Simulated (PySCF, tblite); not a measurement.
# C6H10B2: geometry, infrared bands and NMR shifts

What infrared bands and NMR shifts should C6H10B2 (`C=C1B(C)BC=C1C`) show?

The runs use tblite 0.8.0 and PySCF 2.14.0, with density-fitted response routines of our own; the level of theory stands in each step. All values are computed, except where a source is named. Atoms count from 0, in the outputs and in this text.

## 1. The starting structure

18 atoms, charge 0, multiplicity 1; geometry from: force field or distance geometry start.

Bonds of the start (Å): C0–C1 1.34, C1–B2 1.56, B2–C3 1.57, B2–B4 1.65, B4–C5 1.56, C5–C6 1.33, C6–C7 1.50, C6–C1 1.47, C0–H8 1.09, C0–H9 1.07, C3–H10 1.11, C3–H11 1.12, C3–H12 1.09, B4–H13 1.18, C5–H14 1.09, C7–H15 1.12, C7–H16 1.11, C7–H17 1.11.

## 2. Relaxing the molecule with GFN2-xTB

What the job is given:

```
{"job": {"kind": "relax", "xc": "GFN2-xTB", "basis": "xTB"}, "charge": 0, "multiplicity": 1}
C      0.081200    -1.876000     0.313600
C      0.011800    -0.589000    -0.066400
B      1.253700     0.272800    -0.462300
C      2.743700     0.029000    -0.015800
B      0.556500     1.757000    -0.638900
C     -0.963100     1.508900    -0.393700
C     -1.203500     0.235400    -0.099700
C     -2.569200    -0.270400     0.245000
H     -0.815700    -2.411600     0.608600
H      1.010700    -2.406800     0.335600
H      2.832900     0.207500     1.080800
H      3.028300    -1.030200    -0.225200
H      3.418100     0.707000    -0.547000
H      1.097600     2.807600    -0.724100
H     -1.719100     2.290600    -0.417100
H     -2.625700    -0.522800     1.333600
H     -2.792900    -1.182600    -0.351600
H     -3.354000     0.479800     0.013100
```

On the command line:

```bash
$ OMP_NUM_THREADS=1 python probes_run.py task.json out
```

The driver reads the jobs from task.json and runs them one after another.

The log of the run:

```text
step      E/eV     max force
  0    -552.38135    2.313
  1    -552.49450    1.182
  2    -552.54741    0.534
  3    -552.58353    0.574
  4    -552.60850    0.479
  5    -552.62152    0.362
  6    -552.63244    0.279
  7    -552.64584    0.277
  8    -552.65606    0.287
  9    -552.66304    0.259
 10    -552.66907    0.185
 11    -552.67629    0.234
 12    -552.68447    0.273
 13    -552.69127    0.202
 14    -552.69559    0.152
 15    -552.69895    0.137
 16    -552.70260    0.190
 17    -552.70662    0.206
 18    -552.71047    0.143
 19    -552.71383    0.139
 20    -552.71681    0.131
 21    -552.71924    0.153
 22    -552.72095    0.123
 23    -552.72209    0.092
 24    -552.72301    0.075
 25    -552.72402    0.081
 26    -552.72523    0.086
 27    -552.72649    0.096
 28    -552.72757    0.094
 29    -552.72834    0.063
 30    -552.72885    0.050
 31    -552.72920    0.045
 32    -552.72948    0.045
 33    -552.72971    0.036
 34    -552.72992    0.038
 35    -552.73010    0.029
 36    -552.73024    0.032
 37    -552.73036    0.026
 38    -552.73046    0.020
 39    -552.73056    0.023
 40    -552.73069    0.027
 41    -552.73085    0.030
 42    -552.73104    0.035
 43    -552.73125    0.034
 44    -552.73143    0.032
 45    -552.73159    0.026
 46    -552.73173    0.024
 47    -552.73186    0.026
 48    -552.73199    0.027
 49    -552.73211    0.026
 50    -552.73221    0.023
 51    -552.73230    0.021
 52    -552.73241    0.026
 53    -552.73257    0.034
 54    -552.73279    0.036
 55    -552.73303    0.037
 56    -552.73324    0.033
 57    -552.73345    0.039
 58    -552.73368    0.045
 59    -552.73394    0.040
 60    -552.73420    0.032
 61    -552.73442    0.032
 62    -552.73462    0.029
 63    -552.73480    0.031
 64    -552.73494    0.023
 65    -552.73504    0.032
 66    -552.73513    0.026
 67    -552.73523    0.021
 68    -552.73529    0.021
 69    -552.73538    0.019
 70    -552.73548    0.021
 71    -552.73559    0.027
 72    -552.73571    0.029
 73    -552.73584    0.029
 74    -552.73600    0.040
 75    -552.73622    0.050
 76    -552.73651    0.054
 77    -552.73691    0.049
 78    -552.73750    0.056
 79    -552.73845    0.073
 80    -552.73982    0.095
 81    -552.74041    0.130
 82    -552.73982    0.249
 83    -552.74299    0.091
 84    -552.74409    0.097
 85    -552.74626    0.121
 86    -552.74811    0.126
 87    -552.75199    0.096
 88    -552.75209    0.214
 89    -552.75524    0.089
 90    -552.75658    0.078
 91    -552.75860    0.098
 92    -552.75981    0.110
 93    -552.76239    0.101
 94    -552.76397    0.113
 95    -552.76611    0.108
 96    -552.76806    0.107
 97    -552.76937    0.105
 98    -552.77044    0.092
 99    -552.77136    0.086
100    -552.77189    0.059
101    -552.77240    0.051
102    -552.77296    0.052
103    -552.77343    0.048
104    -552.77385    0.059
105    -552.77434    0.058
106    -552.77493    0.059
107    -552.77559    0.056
108    -552.77614    0.047
109    -552.77655    0.043
110    -552.77685    0.042
111    -552.77713    0.047
112    -552.77744    0.035
113    -552.77780    0.043
114    -552.77809    0.036
115    -552.77834    0.035
116    -552.77859    0.034
117    -552.77884    0.040
118    -552.77912    0.039
119    -552.77942    0.043
120    -552.77969    0.040
121    -552.77994    0.043
122    -552.78015    0.043
123    -552.78032    0.037
124    -552.78045    0.031
125    -552.78058    0.028
126    -552.78071    0.023
127    -552.78085    0.025
128    -552.78098    0.027
129    -552.78114    0.027
130    -552.78138    0.034
131    -552.78171    0.042
132    -552.78206    0.044
133    -552.78229    0.057
134    -552.78249    0.030
135    -552.78262    0.025
136    -552.78277    0.027
137    -552.78282    0.019
138    -552.78288    0.018
139    -552.78291    0.016
140    -552.78295    0.014
141    -552.78298    0.012
142    -552.78301    0.010
143    -552.78304    0.011
144    -552.78306    0.010
145    -552.78308    0.009
```

The steps of the relaxation: (not every step is listed)

```
step  energy from step 0 (eV)  largest force (eV/Å)
   0                   0.0000                2.3128
   1                  -0.1132                1.1816
   2                  -0.1661                0.5344
   3                  -0.2022                0.5740
   4                  -0.2272                0.4787
   5                  -0.2402                0.3621
   6                  -0.2511                0.2794
   7                  -0.2645                0.2767
   8                  -0.2747                0.2866
  21                  -0.3379                0.1527
  34                  -0.3486                0.0379
  47                  -0.3505                0.0260
  60                  -0.3528                0.0317
  73                  -0.3545                0.0289
  86                  -0.3668                0.1264
  99                  -0.3900                0.0858
 112                  -0.3961                0.0353
 125                  -0.3992                0.0281
 138                  -0.4015                0.0178
 140                  -0.4016                0.0139
 141                  -0.4016                0.0116
 142                  -0.4017                0.0104
 143                  -0.4017                0.0106
 144                  -0.4017                0.0105
 145                  -0.4017                0.0086
```

Close pairs (by a distance rule), those that changed most:

```
  bond  before (Å)  after (Å)  change (Å)
 C5–C6       1.329      1.361      +0.032
C7–H15       1.119      1.090      -0.029
C3–H11       1.117      1.089      -0.028
C3–H10       1.115      1.091      -0.024
C7–H17       1.110      1.088      -0.022
C7–H16       1.113      1.091      -0.022
 B4–C5       1.559      1.537      -0.022
 C1–B2       1.563      1.577      +0.014
```

The next job starts from the end point, and lists it.

## 3. Harmonic vibrations with GFN2-xTB

What the job is given:

```
{"job": {"kind": "ir", "xc": "GFN2-xTB", "basis": "xTB"}, "charge": 0, "multiplicity": 1}
C     -0.020274    -1.963801    -0.285750
C      0.051505    -0.633925    -0.223703
B      1.269580     0.356768    -0.369170
C      2.603838     0.123411     0.432708
B      0.544196     1.676118    -1.055907
C     -0.849880     1.538745    -0.422657
C     -1.092316     0.261730    -0.019204
C     -2.363455    -0.228457     0.584868
H     -0.952531    -2.507293    -0.244967
H      0.862809    -2.562376    -0.438468
H      2.518063     0.598589     1.411029
H      2.821158    -0.927268     0.616884
H      3.469856     0.574513    -0.048284
H      0.807286     2.507533    -1.837415
H     -1.626292     2.288362    -0.324055
H     -2.155402    -0.747476     1.520032
H     -2.845961    -0.941493    -0.084755
H     -3.050938     0.592637     0.777154
```

The log of the run:

```text
mode    cm-1     km/mol
  1      44.1      1.53
  2      66.6      1.95
  3     125.3      1.30
  4     161.7      0.65
  5     177.3      3.06
  6     211.0      4.26
  7     275.6      0.17
  8     358.8      6.43
  9     413.2      2.77
 10     457.6      8.26
 11     543.0      4.75
 12     558.6      0.79
 13     626.4     37.51
 14     682.9     18.92
 15     693.8     12.90
 16     780.7     65.51
 17     800.3      0.64
 18     844.1     16.96
 19     865.5     20.90
 20     881.1     15.16
 21     904.6      6.97
 22    1000.5      1.00
 23    1007.8     21.07
 24    1008.3     10.98
 25    1072.1     56.26
 26    1093.9     24.68
 27    1155.4     40.39
 28    1190.3     24.38
 29    1312.2     23.51
 30    1376.9     20.91
 31    1388.3     10.90
 32    1422.6      0.11
 33    1468.0      8.01
 34    1474.0     23.03
 35    1480.5      2.18
 36    1490.8      7.40
 37    1555.8     93.70
 38    1658.4      4.15
 39    2630.9    222.31
 40    2991.0     12.27
 41    2991.4     28.32
 42    3012.9     11.31
 43    3016.4     37.47
 44    3021.9     27.48
 45    3030.1      3.18
 46    3036.4    115.51
 47    3068.3     39.71
 48    3103.3     39.18
```

Which atoms move in the most intense modes:

```
cm⁻¹  km/mol                       atoms
 781    65.5  H10 34 %, B2 22 %, C3 14 %
1072    56.3            B2 19 %, H9 11 %
1155    40.4                     B2 50 %
1556    93.7            C6 54 %, C5 34 %
2631   222.3                    H13 92 %
3036   115.5          H14 77 %, H17 15 %
3068    39.7                     H8 89 %
3103    39.2                     H9 88 %
```

## 4. NMR shieldings: PBE0/pcSseg-1

The job, as its differences from that of step 3:

```diff
@@ -1,2 +1,2 @@
-{"job": {"kind": "ir", "xc": "GFN2-xTB", "basis": "xTB"}, "charge": 0, "multiplicity": 1}
+{"job": {"kind": "nmr", "xc": "PBE0", "basis": "pcSseg-1"}, "charge": 0, "multiplicity": 1}
 C     -0.020274    -1.963801    -0.285750
```

Level: GIAO PBE0/pcSseg-1 NMR shielding, non-relativistic, gas phase.

The log of the run:

```text
coarse grid: 14888 points
cycle   1  E = -283.7888339330  dE =  9.763e-01  |g| = 4.823e-01  |ddm| = 3.903e+00
cycle   2  E = -283.7829683938  dE =  5.866e-03  |g| = 5.200e-01  |ddm| = 1.029e+00
cycle   3  E = -283.8540557326  dE = -7.109e-02  |g| = 1.056e-01  |ddm| = 5.905e-01
cycle   4  E = -283.8567056575  dE = -2.650e-03  |g| = 3.617e-02  |ddm| = 1.247e-01
cycle   5  E = -283.8570454417  dE = -3.398e-04  |g| = 1.044e-02  |ddm| = 4.792e-02
cycle   6  E = -283.8570769028  dE = -3.146e-05  |g| = 2.236e-03  |ddm| = 1.443e-02
cycle   7  E = -283.8570781346  dE = -1.232e-06  |g| = 1.053e-03  |ddm| = 3.571e-03
final grid: 143384 points
cycle   8  E = -283.9007089795  dE = -4.114e-05  |g| = 9.090e-03  |ddm| = 4.307e-02
cycle   9  E = -283.9006979740  dE =  1.101e-05  |g| = 1.109e-02  |ddm| = 2.127e-02
cycle  10  E = -283.9007307837  dE = -3.281e-05  |g| = 2.154e-03  |ddm| = 1.305e-02
cycle  11  E = -283.9007319770  dE = -1.193e-06  |g| = 1.958e-04  |ddm| = 2.040e-03
cycle  12  E = -283.9007319848  dE = -7.729e-09  |g| = 9.379e-05  |ddm| = 2.961e-04
cycle  13  E = -283.9007319873  dE = -2.533e-09  |g| = 2.461e-05  |ddm| = 1.304e-04
cycle  14  E = -283.9007319874  dE = -1.329e-10  |g| = 1.117e-05  |ddm| = 3.173e-05
converged SCF energy = -283.9007319874

GIAO shielding tensors (ppm)
atom      isotropic    diamagn.    paramagn.     s11        s22        s33       span
  0 C       73.682     255.872    -182.190    -16.680     65.670    172.057    188.737
  1 C       16.847     261.705    -244.858    -83.524    -13.019    147.084    230.608
  2 B        7.720     192.770    -185.050    -64.450    -17.128    104.739    169.189
  3 C      176.776     252.063     -75.287    158.911    178.544    192.873     33.962
  4 B       17.567     195.124    -177.558    -69.141     -7.202    129.043    198.184
  5 C       26.301     255.549    -229.248    -88.941     15.010    152.835    241.777
  6 C       -4.077     264.629    -268.706   -116.787    -34.715    139.272    256.059
  7 C      164.066     248.002     -83.935    147.970    161.879    182.350     34.379
  8 H       26.259      32.893      -6.635     24.394     25.123     29.259      4.865
  9 H       26.485      31.885      -5.400     25.008     25.602     28.846      3.839
 10 H       30.772      30.391       0.381     27.306     28.739     36.271      8.964
 11 H       30.426      31.388      -0.962     26.412     29.853     35.014      8.602
 12 H       30.159      28.651       1.508     25.877     27.931     36.669     10.792
 13 H       23.127      30.305      -7.179     14.459     26.644     28.276     13.817
 14 H       24.099      32.906      -8.807     19.176     25.077     28.043      8.867
 15 H       29.763      30.403      -0.641     25.977     28.509     34.802      8.825
 16 H       29.173      29.343      -0.170     25.355     28.056     34.107      8.752
 17 H       29.398      29.583      -0.185     25.525     28.205     34.465      8.940
```

It took 54 s on 1 thread of Arm Neoverse N1, shared host; peak memory 0.83 GiB.

The references, computed at this level on geometries of the same kind, shield at (ppm): ¹H TMS 31.72, ¹³C TMS 186.9, ¹¹B BF3·OEt2 100.1. Their shielding less the atom's gives the shift. The references are single molecules in the gas phase. Atoms listed in one row are averaged.

```
        atoms                                               environment  σ (ppm)  δ (ppm)  δ scaled to CDCl3
           C6                           fully substituted alkene carbon     -4.1    191.0              184.5
           C1                           fully substituted alkene carbon     16.8    170.1              164.1
           C5                                                 alkene CH     26.3    160.6              154.9
           C0                                      terminal =CH2 carbon     73.7    113.2              108.6
           C7                                     allylic methyl carbon    164.1     22.9               20.4
           C3                                 methyl carbon bonded to B    176.8     10.1                8.0
          H13  hydrogen on a boron bonded to C, B, in a 5-membered ring    23.13     8.59                  –
          H14                                  hydrogen on an alkene CH    24.10     7.62               7.29
           H8                        hydrogen on a terminal =CH2 carbon    26.26     5.46               5.25
           H9                        hydrogen on a terminal =CH2 carbon    26.49     5.23               5.04
H15, H16, H17                      hydrogen on an allylic methyl carbon    29.44     2.27               2.25
H10, H11, H12                   hydrogen on a methyl carbon bonded to B    30.45     1.26               1.30
           B2              boron bonded to 2 C, B, in a 5-membered ring      7.7     92.3                  –
           B4             boron bonded to C, B, H, in a 5-membered ring     17.6     82.5                  –
```

The scaled column applies a straight-line fit of computed shieldings to shifts measured in CDCl3 (root-mean-square error 0.16 ppm for H, 1.9 ppm for C).

Charges from the same density, by scheme (e):

```
atoms  Mulliken    IAO  Hirshfeld  ESP fit
   C0     -0.10  -0.32      -0.10    -0.53
   C1     -0.42  -0.11      -0.07    -0.02
   B2      0.37   0.19       0.13     0.31
   C3     -0.51  -0.56      -0.19    -0.52
   B4      0.21  -0.02       0.06     0.02
   C5     -0.26  -0.27      -0.12    -0.27
   C6     -0.26   0.12       0.06     0.25
   C7     -0.12  -0.43      -0.11    -0.62
```

Mayer bond orders: C0–C1 1.94, C1–B2 0.87, B2–C3 1.06, B2–B4 0.97, B4–C5 1.03, C5–C6 1.66, C6–C7 1.07, C6–C1 1.07.

Ring of atoms C1, B2, B4, C5, C6: NICS(0) 7.2, NICS(1) -3.3, NICS(1)zz -1.0 ppm (means of both faces; NICS(1) differs between them: -4.4 and -2.3).

## 5. Summary of results

```
                                                              quantity                                       value
                             strongest single infrared mode (GFN2-xTB)                       2631 cm⁻¹, 222 km/mol
                                          zero-point energy (GFN2-xTB)                               89.4 kcal/mol
                                ¹³C shifts against TMS (PBE0/pcSseg-1)  191.0, 170.1, 160.6, 113.2, 22.9, 10.1 ppm
¹H shifts against TMS (PBE0/pcSseg-1, means over atoms taken as alike)      8.59, 7.62, 5.46, 5.23, 2.27, 1.26 ppm
                           ¹¹B shifts against BF3·OEt2 (PBE0/pcSseg-1)                              92.3, 82.5 ppm
```

What this shows: Over 145 steps the energy fell by 0.402 eV; of the close pairs, C5–C6 changed most, 1.329 to 1.361 Å. No mode is imaginary among the 48: a minimum at this level. The strongest single mode, at 2631 cm⁻¹, moves mainly H13. GFN2-xTB is a fitted tight-binding method: band positions and strengths are rough. Its intensities can rank the bands wrongly. At PBE0/pcSseg-1: The largest span, 256 ppm, is at C6, where the paramagnetic term is -269 ppm.
